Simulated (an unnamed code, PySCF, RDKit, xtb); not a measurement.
**Solving BCClO, step by step**

Task: start from the formula BCClO, draw up candidate structures, narrow them down in stages, and characterise the one that lies lowest at 298.15 K.

Plan: many cheap relaxations first (GFN2-xTB), then density-functional screening, relaxation at B3LYP-D4/def2-TZVP, vibrations and a final energy. The numbers are computed, not measured.

7 further runs of the same task are left out: 7 set aside as unsound or not needed.

## 1. Possible bonding patterns

All bonding patterns within simple valence rules are listed by program: one Lewis structure each, at most two rings and one unusual centre or charged pair. O–O, O–halogen and N–halogen bonds and N–N–N chains are not drawn. That gives 6 candidates.

| label | SMILES | spin |
| --- | --- | --- |
| c103 | ClC1=BO1 | singlet |
| c290 | O=[B-]=[C+]Cl | singlet |
| c513 | O=C=BCl | singlet |
| c539 | [B]C(=O)Cl | singlet |
| c682 | Cl[B-]1=[C+]O1 | singlet |
| c985 | [B]C(=O)Cl | triplet |

Candidates are built by distance geometry, with a force field where one applies, in up to four conformers (letters a to d). 6 starts with atoms placed at random are added, to find patterns that the rules miss.

## 2. Search with GFN2-xTB

All 13 starts are relaxed the same way. One of them, c682a (enumerated, embedded by distance geometry and UFF), in full:

Input file start.xyz:

```xyz
4
c682a
C     -0.499868    -0.253085     1.960703
B     -0.396554    -1.219509     1.052899
Cl    -0.998377    -2.004461    -0.460996
O      0.481670    -1.205310     2.262749
```

Launch:

```
$ xtb start.xyz --gfn 2 --opt
```

The program printed, cut to the lines that bear on the results:

```text
* xtb version 6.7.1
[...]
          :  # basis functions                  22          :
[...]
          :  # electrons                        20          :
[...]
          :  Hamiltonian                  GFN2-xTB          :
[...]
          :  net charge                          0          :
          :  unpaired electrons                  0          :
[...]
   *** convergence criteria satisfied after 15 iterations ***
[...]
   *** GEOMETRY OPTIMIZATION CONVERGED AFTER 10 ITERATIONS ***
[...]
   *** convergence criteria satisfied after 3 iterations ***
[...]
         ::                     SUMMARY                     ::
         :::::::::::::::::::::::::::::::::::::::::::::::::::::
         :: total energy             -11.891530837484 Eh    ::
         :: gradient norm              0.000443212874 Eh/a0 ::
         :: HOMO-LUMO gap              2.039009812189 eV    ::
         ::.................................................::
         :: SCC energy               -11.947274272698 Eh    ::
         :: -> isotropic ES            0.036765988708 Eh    ::
         :: -> anisotropic ES         -0.001080182524 Eh    ::
         :: -> anisotropic XC         -0.000341837831 Eh    ::
         :: -> dispersion             -0.001839346610 Eh    ::
         :: repulsion energy           0.055743435214 Eh    ::
         :: add. restraining           0.000000000000 Eh    ::
         :: total charge               0.000000000000 e     ::
         :::::::::::::::::::::::::::::::::::::::::::::::::::::
[...]
        10        2.0000           -0.3998102             -10.8794 (HOMO)
        11                         -0.3248780              -8.8404 (LUMO)
[...]
     #   Z          covCN         q      C6AA      α(0)
     1   6          1.760    -0.077    33.381     9.342
     2   5          2.515     0.416    16.915     7.144
     3  17          0.825    -0.154   103.896    15.593
     4   8          1.641    -0.185    17.119     5.585
[...]
     #   Z sym  total        # sym  WBO       # sym  WBO       # sym  WBO
 ---------------------------------------------------------------------------
     1   6      2.508 --     4      1.424     2      1.026
     2   5      3.221 --     3      1.185     1      1.026     4      1.010
     3  17      1.302 --     2      1.185
     4   8      2.494 --     1      1.424     2      1.010
 ---------------------------------------------------------------------------
[...]
molecular dipole:
                 x           y           z       tot (Debye)
 q only:       -0.252       0.185      -0.142
   full:        0.040      -0.498      -0.449       1.708
molecular quadrupole (traceless):
[...]
          | TOTAL ENERGY              -11.891530837484 Eh   |
          | GRADIENT NORM               0.000443212874 Eh/α |
          | HOMO-LUMO GAP               2.039009812189 eV   |
           -------------------------------------------------
[...]
```

## 3. Distinct minima at GFN2-xTB

13 of the 13 relaxations converged; 5 ended on a minimum already found. 8 distinct structures remain:

| label | start | SMILES after | spin | energy (kcal/mol) | note |
| --- | --- | --- | --- | --- | --- |
| c513a | drawn and random | O=C=BCl | singlet | 0.0 |  |
| c985a | drawn | O=C=BCl | triplet | 3.8 | bonds changed |
| c290a | drawn and random | O=[B-]=[C+]Cl | singlet | 6.5 |  |
| c682a | drawn | Cl[B-]1=[C+]O1 | singlet | 13.7 |  |
| c127 | random | [C-2]=[O+][B+]Cl | singlet | 34.1 |  |
| c840 | random and drawn | ClC1=BO1 | singlet | 48.9 |  |
| c985b | drawn | ClC1=BO1 | triplet | 64.1 | bonds changed |
| c311 | random | [C][B][Cl][O] ‡ | singlet | 156.9 |  |

‡ marks the bonded skeleton alone, with all bonds drawn single: no Lewis structure was assigned that passes a check against the bond lengths.

GFN2-xTB has no spin polarisation, so it can't rank spin states and is rough for open shells.

## 4. Single points on the low minima

A choice of the minima (the low ones first, few conformers of a pattern, up to a cap) and the lowest that fell apart get a single point at r2SCAN-D4/def2-SVP on the tight-binding geometry, and one at HF/STO-3G for comparison. The lowest singlets are also tried as triplets at the same geometry (label ending in t). The first, c513a:

Input file input.yaml:

```yaml
crystal:
  periodic: [false, false, false]
  atoms:
    - {symbol: C, position_ang: [0.025406, -1.708392, 0.789302]}
    - {symbol: B, position_ang: [-0.754249, -0.915069, 1.680837]}
    - {symbol: Cl, position_ang: [-1.166063, 0.670493, 1.930015]}
    - {symbol: O, position_ang: [0.493924, -2.698522, 0.352177]}
basis:
  gaussian: {orbitals: def2-SVP}
hamiltonian: {xc: {name: r2SCAN}, dispersion: d4}
scf: {lower_state_search: "off"}
```

Launch:

```
$ dft run input.yaml --threads 2 --pin off --max-ram 4350MiB --events-out events.jsonl --progress --plain --runs-dir runs
```

The program printed, cut to the lines that bear on the results:

```text
Warning: RAYON_NUM_THREADS=2 ignored (pool sized by the plan → 2); use --threads N
Functional definition: r2SCAN
  name "r2SCAN"
[...]
650 factors; their error is unknown
[...]
mean field -16271.02288345 eV, -597.9490620713 hartree, gradient 7.6e-6 eV, S^2 0.000000; 0 other end points of the search recorded, 0 dependent functions left out
reference -16271.02288925 eV, -597.9490622845 hartree; 18, 18 occupied and 42, 42 virtual orbitals, 650 factors
Total energy: -16271.04101888 eV, -597.9497285360 hartree
Checks for a lower state left out: stability, starts, cluster_reference, orbital_swaps, neighbouring_geometries, increment
```

Run time: 0.78 s. Hardware: 2 threads of Arm Neoverse V1, shared host.

Relative energies in kcal/mol, each column from its lowest structure that stays in one piece:

| label | SMILES | spin | GFN2-xTB | HF/STO-3G | r2SCAN-D4/def2-SVP |
| --- | --- | --- | --- | --- | --- |
| c985a | O=C=BCl | triplet | 3.8 | 0.0 | 0.0 |
| c290at | O=[B-]=[C+]Cl | triplet | – | – | 17.5 |
| c513a | O=C=BCl | singlet | 0.0 | 37.4 | 21.5 |
| c682a | Cl[B-]1=[C+]O1 | singlet | 13.7 | 5.8 | 24.2 |
| c290a | O=[B-]=[C+]Cl | singlet | 6.5 | 34.7 | 35.1 |
| c682at | Cl[B-]1=[C+]O1 | triplet | – | – | 47.7 |

## 5. Relaxing the best candidates

3 candidates are relaxed at B3LYP-D4/def2-TZVP (chosen among the lowest in one piece, with other spins of them). The first, c985a:

Input file input.yaml:

```yaml
crystal:
  periodic: [false, false, false]
  atoms:
    - {symbol: C, position_ang: [-0.977389, -1.250965, 0.714652]}
    - {symbol: B, position_ang: [0.093792, -1.109061, 1.574524]}
    - {symbol: Cl, position_ang: [1.421064, -0.950809, 2.550766]}
    - {symbol: O, position_ang: [-1.918015, -1.368887, -0.006544]}
basis:
  gaussian: {orbitals: def2-TZVP}
relax: {f_tol: 0.003}
magnetization: {spin_polarized: true, initial_magnetization: 2}
hamiltonian: {xc: {name: B3LYP}, dispersion: d4}
```

Launch:

```
$ dft run input.yaml --threads 2 --pin off --max-ram 4350MiB --events-out events.jsonl --progress --plain --runs-dir runs
```

The program printed, cut to the lines that bear on the results:

```text
Warning: RAYON_NUM_THREADS=2 ignored (pool sized by the plan → 2); use --threads N
[...]
Functional definition: B3LYP
  name "B3LYP"
[...]
763 factors; their error is unknown
[...]
mean field -16283.80862815 eV, -598.4189295226 hartree, gradient 3.4e-5 eV, S^2 2.007810; 0 other end points of the search recorded, 0 dependent functions left out
[...]
reference -16283.80884361 eV, -598.4189374406 hartree; 19, 17 occupied and 111, 113 virtual orbitals, 763 factors
relax step   1: F+E_penalty+E_count = -16283.93445944 eV  Δ(F+E_penalty+E_count) = +0.000e0 eV  max|allowed force component| = 1.064e0 eV/Å  Δτ_max = 0.0000 Å  (32 SCF iters, accepted)
[...]
relax step   5: F+E_penalty+E_count = -16283.95842894 eV  Δ(F+E_penalty+E_count) = -2.762e-4 eV  max|allowed force component| = 4.939e-3 eV/Å  Δτ_max = 0.0186 Å  (34 SCF iters, accepted)
[...]
relax step   6: F+E_penalty+E_count = -16283.95843246 eV  Δ(F+E_penalty+E_count) = -3.522e-6 eV  max|allowed force component| = 1.675e-4 eV/Å  Δτ_max = 0.0022 Å  (28 SCF iters, accepted)
763 factors; their error is unknown
[...]
mean field -16283.83314038 eV, -598.4198303304 hartree, gradient 1.5e-5 eV, S^2 2.007793; 1 other end points of the search recorded, 0 dependent functions left out
[...]
reference -16283.83335576 eV, -598.4198382455 hartree; 19, 17 occupied and 111, 113 virtual orbitals, 763 factors
Total energy: -16283.95864784 eV, -598.4244426447 hartree
Atom 0 at    -0.991683    -1.251237     0.711382 Å, force     0.000003     0.000005     0.000029 eV/Å
Atom 1 at     0.100035    -1.113872     1.550912 Å, force     0.000168    -0.000035    -0.000154 eV/Å
Atom 2 at     1.430609    -0.946679     2.572982 Å, force    -0.000066     0.000024     0.000112 eV/Å
Atom 3 at    -1.919508    -1.367933    -0.001878 Å, force    -0.000105     0.000006     0.000012 eV/Å
Dipole moment:     0.285580     0.035915     0.219520 e Å
```

Wall time 18 s (2 threads of Arm Neoverse V1, shared host).

Energy change by step (eV): 0.0000, -0.0183, -0.0237, -0.0237, -0.0240, -0.0240.

After the run. Bond lengths: C1–B2 1.384 Å, B2–Cl3 1.686 Å, C1–O4 1.176 Å. Angles: C1–B2–Cl3 180.0°, B2–C1–O4 180.0°.

## 6. The relaxed candidates

| label | spin | r2SCAN-D4/def2-SVP (kcal/mol) | B3LYP-D4/def2-TZVP, relaxed (kcal/mol) | time |
| --- | --- | --- | --- | --- |
| c985a | triplet | 0.0 | 0.0 | 18 s |
| c290at | triplet | 17.5 | 12.4 | 22 s |
| c513a | singlet | 21.5 | 16.5 | 12 s |

c985a: Bond lengths: C1–B2 1.384 Å, B2–Cl3 1.686 Å, C1–O4 1.176 Å. Angles: C1–B2–Cl3 180.0°, B2–C1–O4 180.0°.

c290at: Bond lengths: C1–B2 1.458 Å, C1–Cl3 1.624 Å, B2–O4 1.214 Å. Angles: C1–B2–O4 176.3°, B2–C1–Cl3 146.7°.

c513a: Bond lengths: C1–B2 1.483 Å, B2–Cl3 1.704 Å, C1–O4 1.161 Å. Angles: C1–B2–Cl3 133.2°, B2–C1–O4 156.9°.

## 7. Are they minima? Harmonic frequencies

The lowest few in one piece go on as finalists. Harmonic vibrations at B3LYP-D4/def2-TZVP test each finalist and give the zero-point energy and the thermal terms. The first, c985a:

Input file input.yaml:

```yaml
crystal:
  periodic: [false, false, false]
  atoms:
    - {symbol: C, position_ang: [0.000000, 0.000000, -0.819518]}
    - {symbol: B, position_ang: [0.000000, 0.000000, 0.564508]}
    - {symbol: Cl, position_ang: [0.000000, 0.000000, 2.250630]}
    - {symbol: O, position_ang: [0.000000, 0.000000, -1.995620]}
basis:
  gaussian:
    orbitals: def2-TZVP
phonons: {}
hamiltonian:
  xc: {name: B3LYP}
  dispersion: d4
magnetization:
  spin_polarized: true
  initial_magnetization: 2
scf:
  lower_state_search: "off"
```

Launch:

```
$ dft run input.yaml --threads 2 --pin off --max-ram 4350MiB --events-out events.jsonl --progress --plain --runs-dir runs
```

The program printed, cut to the lines that bear on the results:

```text
Warning: RAYON_NUM_THREADS=2 ignored (pool sized by the plan → 2); use --threads N
[... 2 set-up lines as earlier in the session ...]
[...]
763 factors; their error is unknown
[...]
mean field -16283.83314042 eV, -598.4198303320 hartree, gradient 2.9e-6 eV, S^2 2.007793; 0 other end points of the search recorded, 0 dependent functions left out
[...]
reference -16283.83335580 eV, -598.4198382471 hartree; 19, 17 occupied and 111, 113 virtual orbitals, 763 factors
[...]
763 factors; their error is unknown
mean field -16283.83312636 eV, -598.4198298150 hartree, gradient 2.1e-6 eV, S^2 2.007793; 0 other end points of the search recorded, 0 dependent functions left out
[...]
reference -16283.83334173 eV, -598.4198377301 hartree; 19, 17 occupied and 111, 113 virtual orbitals, 763 factors
[...]
763 factors; their error is unknown
[...]
763 factors; their error is unknown
mean field -16283.83289146 eV, -598.4198211829 hartree, gradient 2.0e-6 eV, S^2 2.007828; 0 other end points of the search recorded, 0 dependent functions left out
[...]
reference -16283.83310690 eV, -598.4198290999 hartree; 19, 17 occupied and 111, 113 virtual orbitals, 763 factors
Total energy: -16283.95864790 eV, -598.4244426466 hartree
Atom 0 at     0.000000     0.000000    -0.819518 Å, force     0.000000    -0.000000     0.000066 eV/Å
Atom 1 at     0.000000     0.000000     0.564508 Å, force     0.000000     0.000000     0.000049 eV/Å
Atom 2 at     0.000000     0.000000     2.250630 Å, force    -0.000000    -0.000000     0.000019 eV/Å
Atom 3 at     0.000000     0.000000    -1.995620 Å, force    -0.000000    -0.000000    -0.000134 eV/Å
Dipole moment:    -0.000000     0.000000     0.361986 e Å
Vibrations: 118.88 118.88 373.55 373.55 547.86 1395.82 2084.87 cm⁻¹, zero-point energy 0.310791 eV
Checks for a lower state left out: stability, starts, cluster_reference, orbital_swaps, neighbouring_geometries, increment
```

It took 42 s on 2 threads of Arm Neoverse V1, shared host.

## 8. Thermal terms of the finalists

At 298.15 K and 1 atm, ideal gas, rigid rotor and harmonic oscillator:

| label | SMILES | spin | point group | lowest mode (cm⁻¹) | zero-point (kcal/mol) | G − E (kcal/mol) |
| --- | --- | --- | --- | --- | --- | --- |
| c985a | O=C=BCl | triplet | C∞v | 119 | 7.2 | -9.5 |
| c290at | O=[B-]=[C+]Cl | triplet | Cs | 134 | 6.9 | -10.6 |
| c513a | O=C=BCl | singlet | Cs | 191 | 6.5 | -10.4 |

## 9. Energies at the top level

Single points at CCSD(T)/def2-TZVPP on the refined geometries decide the order.

c985a, CCSD(T)/def2-TZVPP:

input.yaml, as its differences from that of step 7:

```diff
@@ -9,7 +9,3 @@
   gaussian:
-    orbitals: def2-TZVP
-phonons: {}
-hamiltonian:
-  xc: {name: B3LYP}
-  dispersion: d4
+    orbitals: def2-TZVPP
 magnetization:
@@ -17,3 +13,6 @@
   initial_magnetization: 2
+correlation:
+  method: ccsd_t
+  frozen_orbitals: {Cl: 5, B: 1, C: 1, O: 1}
 scf:
-  lower_state_search: "off"
+  omitted_lower_state_checks: [cluster_reference]
```

Launch:

```
$ dft run input.yaml --threads 2 --pin off --max-ram 4350MiB --events-out events.jsonl --progress --plain --runs-dir runs
```

The program printed, cut to the lines that bear on the results:

```text
Warning: RAYON_NUM_THREADS=2 ignored (pool sized by the plan → 2); use --threads N
Functional definition: HF
  name "HF"
[...]
848 factors; integrals over basis functions are off by at most 1.3e-3 eV
[...]
mean field -16243.81182706 eV, -596.9490741934 hartree, gradient 3.1e-6 eV, S^2 2.050739; 0 other end points of the search recorded, 0 dependent functions left out
8 core orbitals not correlated: weight in the atoms' cores, before any rotation towards them, 1.000 or more for the frozen orbitals, at most 0.000 for the correlated occupied ones
reference -16243.81182706 eV, -596.9490741934 hartree; 11, 9 occupied and 116, 118 virtual orbitals, 848 factors
second order -16.81626873 eV of doubles, -0.00000000 eV of singles
cycle   1  -16.87646980 eV  change   -6.0e-2 eV  update   1.1e-1
[...]
cycle  11  -17.46307216 eV  change   -5.3e-6 eV  update   1.2e-5
perturbative correction -0.84608568 eV, -0.0310930751 hartree
Total energy: -16262.12098490 eV, -597.6219233336 hartree
Checks for a lower state left out: cluster_reference
```

Run time: 12 s. Hardware: 2 threads of Arm Neoverse V1, shared host; peak memory 0.93 GiB.

## 10. c290at at CCSD(T)/def2-TZVPP

Input file input.yaml:

```yaml
crystal:
  periodic: [false, false, false]
  atoms:
    - {symbol: C, position_ang: [-0.847775, -0.655492, 1.176047]}
    - {symbol: B, position_ang: [-0.059361, -1.841712, 0.862464]}
    - {symbol: Cl, position_ang: [-1.062603, 0.605002, 2.176836]}
    - {symbol: O, position_ang: [0.549495, -2.841125, 0.538899]}
basis:
  gaussian:
    orbitals: def2-TZVPP
total_charge: 0
magnetization:
  spin_polarized: true
  initial_magnetization: 2
correlation:
  method: ccsd_t
  frozen_orbitals: {Cl: 5, B: 1, C: 1, O: 1}
scf:
  omitted_lower_state_checks: [cluster_reference]
```

Launch:

```
$ dft run input.yaml --threads 2 --pin off --max-ram 4350MiB --events-out events.jsonl --progress --plain --runs-dir runs
```

The program printed, cut to the lines that bear on the results:

```text
Warning: RAYON_NUM_THREADS=2 ignored (pool sized by the plan → 2); use --threads N
[... 2 set-up lines as earlier in the session ...]
[...]
855 factors; integrals over basis functions are off by at most 1.2e-3 eV
[...]
mean field -16243.66818528 eV, -596.9437954553 hartree, gradient 4.6e-6 eV, S^2 2.048558; 2 other end points of the search recorded, 0 dependent functions left out
8 core orbitals not correlated: weight in the atoms' cores, before any rotation towards them, 1.000 or more for the frozen orbitals, at most 0.000 for the correlated occupied ones
reference -16243.66818528 eV, -596.9437954553 hartree; 11, 9 occupied and 116, 118 virtual orbitals, 855 factors
second order -16.50507496 eV of doubles, -0.00000000 eV of singles
cycle   1  -16.56508438 eV  change   -6.0e-2 eV  update   1.2e-1
[...]
cycle  13  -17.21688158 eV  change   -7.2e-6 eV  update   6.1e-6
perturbative correction -0.81809619 eV, -0.0300644803 hartree
Total energy: -16261.70316305 eV, -597.6065686638 hartree
Checks for a lower state left out: cluster_reference
```

It took 21 s on 2 threads of Arm Neoverse V1, shared host; peak memory 1.1 GiB.

For c513a the log finds that unrestricted Hartree-Fock orbitals lie lower, a sign to watch the closed-shell reference there.

## 11. Putting it together

Energies in kcal/mol from c985a; G adds the thermal terms to the CCSD(T)/def2-TZVPP energy. The columns left of the relaxed level are at the tight-binding geometries.

| label | SMILES | spin | r2SCAN-D4/def2-SVP | B3LYP-D4/def2-TZVP | HF/def2-TZVPP | MP2/def2-TZVPP | CCSD(T)/def2-TZVPP | G | share at equilibrium | T1 |
| --- | --- | --- | --- | --- | --- | --- | --- | --- | --- | --- |
| c985a | O=C=BCl | triplet | 0.0 | 0.0 | 0.0 | 0.0 | 0.0 | 0.0 | 100.0 % | 0.019 |
| c513a | O=C=BCl | singlet | 21.5 | 16.5 | 30.5 | 10.7 | 9.4 | 8.5 | < 0.1 % | 0.020 |
| c290at | O=[B-]=[C+]Cl | triplet | 17.5 | 12.4 | 3.3 | 10.5 | 9.6 | 8.6 | < 0.1 % | 0.024 |

Lowest found: c985a, `O=C=BCl`, a triplet of point group C∞v. Bond lengths: C1–B2 1.384 Å, B2–Cl3 1.686 Å, C1–O4 1.176 Å. Angles: C1–B2–Cl3 180.0°, B2–C1–O4 180.0°.

```xyz
4

C     0.0000    0.0000   -0.8195
B     0.0000    0.0000    0.5645
Cl    0.0000    0.0000    2.2506
O     0.0000    0.0000   -1.9956
```

## 12. Density, orbitals and dipole (PBE0/def2-TZVPD)

Input file input.yaml:

```yaml
crystal:
  periodic: [false, false, false]
  atoms:
    - {symbol: C, position_ang: [0.000000, 0.000000, -0.819518]}
    - {symbol: B, position_ang: [0.000000, 0.000000, 0.564508]}
    - {symbol: Cl, position_ang: [0.000000, 0.000000, 2.250630]}
    - {symbol: O, position_ang: [0.000000, 0.000000, -1.995620]}
basis:
  gaussian: {orbitals: def2-TZVPD}
output: {forces: true, orbitals: {seedname: orbitals}}
hamiltonian: {xc: pbe0}
magnetization: {spin_polarized: true, initial_magnetization: 2}
```

Launch:

```
$ dft run input.yaml --threads 2 --pin off --max-ram 4350MiB --events-out events.jsonl --progress --plain --runs-dir runs
```

The program printed, cut to the lines that bear on the results:

```text
Warning: RAYON_NUM_THREADS=2 ignored (pool sized by the plan → 2); use --threads N
Functional definition: PBE0
  name "PBE0"
[...]
831 factors; their error is unknown
[...]
mean field -16274.91556542 eV, -598.0921154951 hartree, gradient 2.2e-5 eV, S^2 2.010279; 0 other end points of the search recorded, 0 dependent functions left out
[...]
reference -16274.91560881 eV, -598.0921170897 hartree; 19, 17 occupied and 141, 143 virtual orbitals, 831 factors
Total energy: -16274.91560881 eV, -598.0921170897 hartree
Atom 0 at     0.000000     0.000000    -0.819518 Å, force     0.000000     0.000000    -0.642357 eV/Å
Atom 1 at     0.000000     0.000000     0.564508 Å, force     0.000000    -0.000000     0.298155 eV/Å
Atom 2 at     0.000000     0.000000     2.250630 Å, force    -0.000000    -0.000000    -0.135495 eV/Å
Atom 3 at     0.000000     0.000000    -1.995620 Å, force    -0.000000    -0.000000     0.479697 eV/Å
Dipole moment:     0.000000    -0.000000     0.336554 e Å
```

Wall time 3.9 s (2 threads of Arm Neoverse V1, shared host).

(Continued in part 2 of 2.)
